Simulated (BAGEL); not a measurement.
**HF/6-31G(d) (density fitting with qzvpp-jkfit, spherical functions) run of C2H3BO2 (SMILES C#CB(O)O)**

Aim: the electronic atomisation energy of C2H3BO2 at HF/6-31G* (density fitting with qzvpp-jkfit, spherical functions), from 5 runs. 

Program for the calculation: BAGEL 1.2.2.

24 further runs of the same task are left out: 4 that didn't finish, 20 set aside as unsound or not needed.

## (1) Starting point

C2H3BO2: 8 atoms, total charge 0, spin state singlet. As SMILES, `C#CB(O)O`. The shape is that of a GFN2-xTB optimisation. This is one conformer, not always the lowest.

Bond lengths: C1–C2 1.201 Å, C2–B3 1.531 Å, B3–O4 1.356 Å, B3–O5 1.356 Å, C1–H6 1.051 Å, O4–H7 0.957 Å, O5–H8 0.958 Å. Angles: C1–C2–B3 179.9°, C2–B3–O4 117.9°, C2–B3–O5 117.8°, O4–B3–O5 124.4°, C2–C1–H6 179.9°, B3–O4–H7 117.1°, B3–O5–H8 117.1°.

## (2) A single-point energy at HF/6-31G(d) (density fitting with qzvpp-jkfit, spherical functions)

File input.json:

```json
{ "bagel": [

{
  "title": "molecule",
  "basis": "6-31gs.json",
  "df_basis": "qzvpp-jkfit",
  "angstrom": true,
  "geometry": [
    { "atom": "C", "xyz": [      -0.734730,       1.512000,       1.543880 ] },
    { "atom": "C", "xyz": [      -0.346440,       0.717740,       0.730450 ] },
    { "atom": "B", "xyz": [       0.146010,      -0.297350,      -0.305140 ] },
    { "atom": "O", "xyz": [       0.575010,       0.175250,      -1.501470 ] },
    { "atom": "O", "xyz": [       0.124000,      -1.609550,       0.036390 ] },
    { "atom": "H", "xyz": [      -1.075860,       2.206700,       2.255580 ] },
    { "atom": "H", "xyz": [       0.879890,      -0.468420,      -2.141120 ] },
    { "atom": "H", "xyz": [       0.432130,      -2.236370,      -0.618570 ] }
  ]
},

{ "title": "hf" },

{ "title": "print", "file": "orbitals.molden", "orbitals": true }

]}
```

The basis set 6-31G* is read from a file made from the Basis Set Exchange's data (not shown).

Run with:

```
$ BAGEL_NUM_THREADS=1 BAGEL input.json > input.out
```

What it wrote:

```text
* using 1 threads per process

  ===============================================================
  ===============================================================

  *** Geometry ***

  { "atom" : "C", "xyz" : [     -1.388438,      2.857266,      2.917510 ] },
  { "atom" : "C", "xyz" : [     -0.654677,      1.356332,      1.380350 ] },
  { "atom" : "B", "xyz" : [      0.275919,     -0.561910,     -0.576631 ] },
  { "atom" : "O", "xyz" : [      1.086611,      0.331175,     -2.837367 ] },
  { "atom" : "O", "xyz" : [      0.234326,     -3.041609,      0.068767 ] },
  { "atom" : "H", "xyz" : [     -2.033081,      4.170059,      4.262428 ] },
  { "atom" : "H", "xyz" : [      1.662751,     -0.885186,     -4.046130 ] },
  { "atom" : "H", "xyz" : [      0.816607,     -4.226127,     -1.168928 ] },

  Number of auxiliary basis functions:      433

  Since a DF basis is specified, we compute 2- and 3-index integrals:
    o Being stored without compression. Storage requirement is 0.020 GB

  Number of basis functions:       76
  Number of electrons      :       36

    * METHOD: MOLECULE                             0.15

  *** RHF ***

  === Nuclear Repulsion ===
   137.6336303512

      * DIIS with orbital gradients will be used.

  === RHF iteration (6-31gs.json) ===
      0       -251.67888714          0.02490972           0.04
      1       -251.86844094          0.01358672           0.04
      2       -251.93541307          0.00189086           0.04
      3       -251.93700324          0.00052019           0.05
      4       -251.93710914          0.00017428           0.04
      5       -251.93712221          0.00005502           0.04
      6       -251.93712495          0.00002838           0.04
      7       -251.93712646          0.00001315           0.04
      8       -251.93712680          0.00000566           0.04
      9       -251.93712685          0.00000241           0.04
     10       -251.93712686          0.00000069           0.04
     11       -251.93712686          0.00000036           0.04
     12       -251.93712686          0.00000011           0.04
     13       -251.93712686          0.00000003           0.04
     14       -251.93712686          0.00000001           0.03
     15       -251.93712686          0.00000001           0.04
    * SCF iteration converged.

    * Permanent dipole moment:
           (   -0.323945,     0.676059,     0.688240) a.u.

    * METHOD: HF                                   0.73

    * METHOD: PRINT                                0.01

  ===============================================================
```

Wall time 1.4 s (1 thread of Intel Xeon 6975P-C (Granite Rapids), shared host); peak memory 0.09 GiB.

## (3) The B atom

File input.json:

```json
{ "bagel": [

{
  "title": "molecule",
  "basis": "6-31gs.json",
  "df_basis": "qzvpp-jkfit",
  "angstrom": true,
  "geometry": [
    { "atom": "B", "xyz": [    0.000000,    0.000000,    0.000000 ] }
  ]
},
{ "title": "uhf", "charge": 0, "nopen": 1 },
{ "title": "print", "file": "orbitals.molden", "orbitals": true }

]}
```

The basis set 6-31G* is read from a file made from the Basis Set Exchange's data (not shown).

Run the same way, it converges to -24.52197 Eh (log not shown).

## (4) The C atom, same level

File hf.json:

```json
{ "bagel": [

{
  "title": "molecule",
  "basis": "6-31gs.json",
  "df_basis": "qzvpp-jkfit",
  "angstrom": true,
  "geometry": [
    { "atom": "C", "xyz": [    0.000000,    0.000000,    0.000000 ] }
  ]
},
{ "title": "uhf", "nopen": 2 },
{ "title": "print", "file": "orbitals.molden", "orbitals": true }

]}
```

The basis set 6-31G* is read from a file made from the Basis Set Exchange's data (not shown).

Run the same way, it converges to -37.68057 Eh (log not shown).

## (5) The H atom

File input.json:

```json
{ "bagel" : [

{
  "title" : "molecule",
  "basis" : "6-31gs.json",
  "df_basis" : "qzvpp-jkfit",
  "angstrom" : "true",
  "geometry" : [
    { "atom" : "H", "xyz" : [       0.000000,       0.000000,       0.000000 ] }
  ]
},

{
  "title" : "uhf",
  "nopen" : 1
},

{
  "title" : "print",
  "file" : "orbitals.molden",
  "orbitals" : "true"
}

]}
```

The basis set 6-31G* is read from a file made from the Basis Set Exchange's data (not shown).

Run the same way, it converges to -0.49823 Eh (log not shown).

## (6) The O atom

File job.json:

```json
{ "bagel": [

{
  "title": "molecule",
  "basis": "6-31gs.json",
  "df_basis": "qzvpp-jkfit",
  "angstrom": "true",
  "geometry": [
    { "atom": "O", "xyz": [       0.000000,       0.000000,       0.000000 ] }
  ]
},

{
  "title": "uhf",
  "nopen": 2
},

{
  "title": "print",
  "file": "orbitals.molden",
  "orbitals": "true"
}

]}
```

The basis set 6-31G* is read from a file made from the Basis Set Exchange's data (not shown).

Run the same way, it converges to -74.78316 Eh (log not shown).

## (7) Outcome

At HF/6-31G* (density fitting with qzvpp-jkfit, spherical functions):

| quantity | value |
| --- | --- |
| molecule: total energy | -251.93713 Eh |
| molecule: dipole moment | 2.59 D |
| molecule: HOMO energy | -10.53 eV |
| molecule: LUMO energy | 4.09 eV |
| molecule: HOMO–LUMO gap | 14.62 eV |
| B atom: total energy | -24.52197 Eh |
| B atom: dipole moment | 0.00 D |
| B atom: ⟨S²⟩ | 0.754 |
| C atom: total energy | -37.68057 Eh |
| C atom: dipole moment | 0.00 D |
| C atom: ⟨S²⟩ | 2.005 |
| H atom: total energy | -0.49823 Eh |
| H atom: dipole moment | 0.00 D |
| H atom: ⟨S²⟩ | 0.750 |
| O atom: total energy | -74.78316 Eh |
| O atom: dipole moment | 0.00 D |
| O atom: ⟨S²⟩ | 2.006 |
| electronic atomisation energy | 27.021 eV |

In words: Taking the molecule apart into free atoms costs 27.02 eV (623 kcal/mol), before zero-point energy and without spin-orbit coupling. Hartree–Fock lacks the correlation of the bonding pairs, which as a rule makes this value much too low; in minimal bases other errors can mask that.
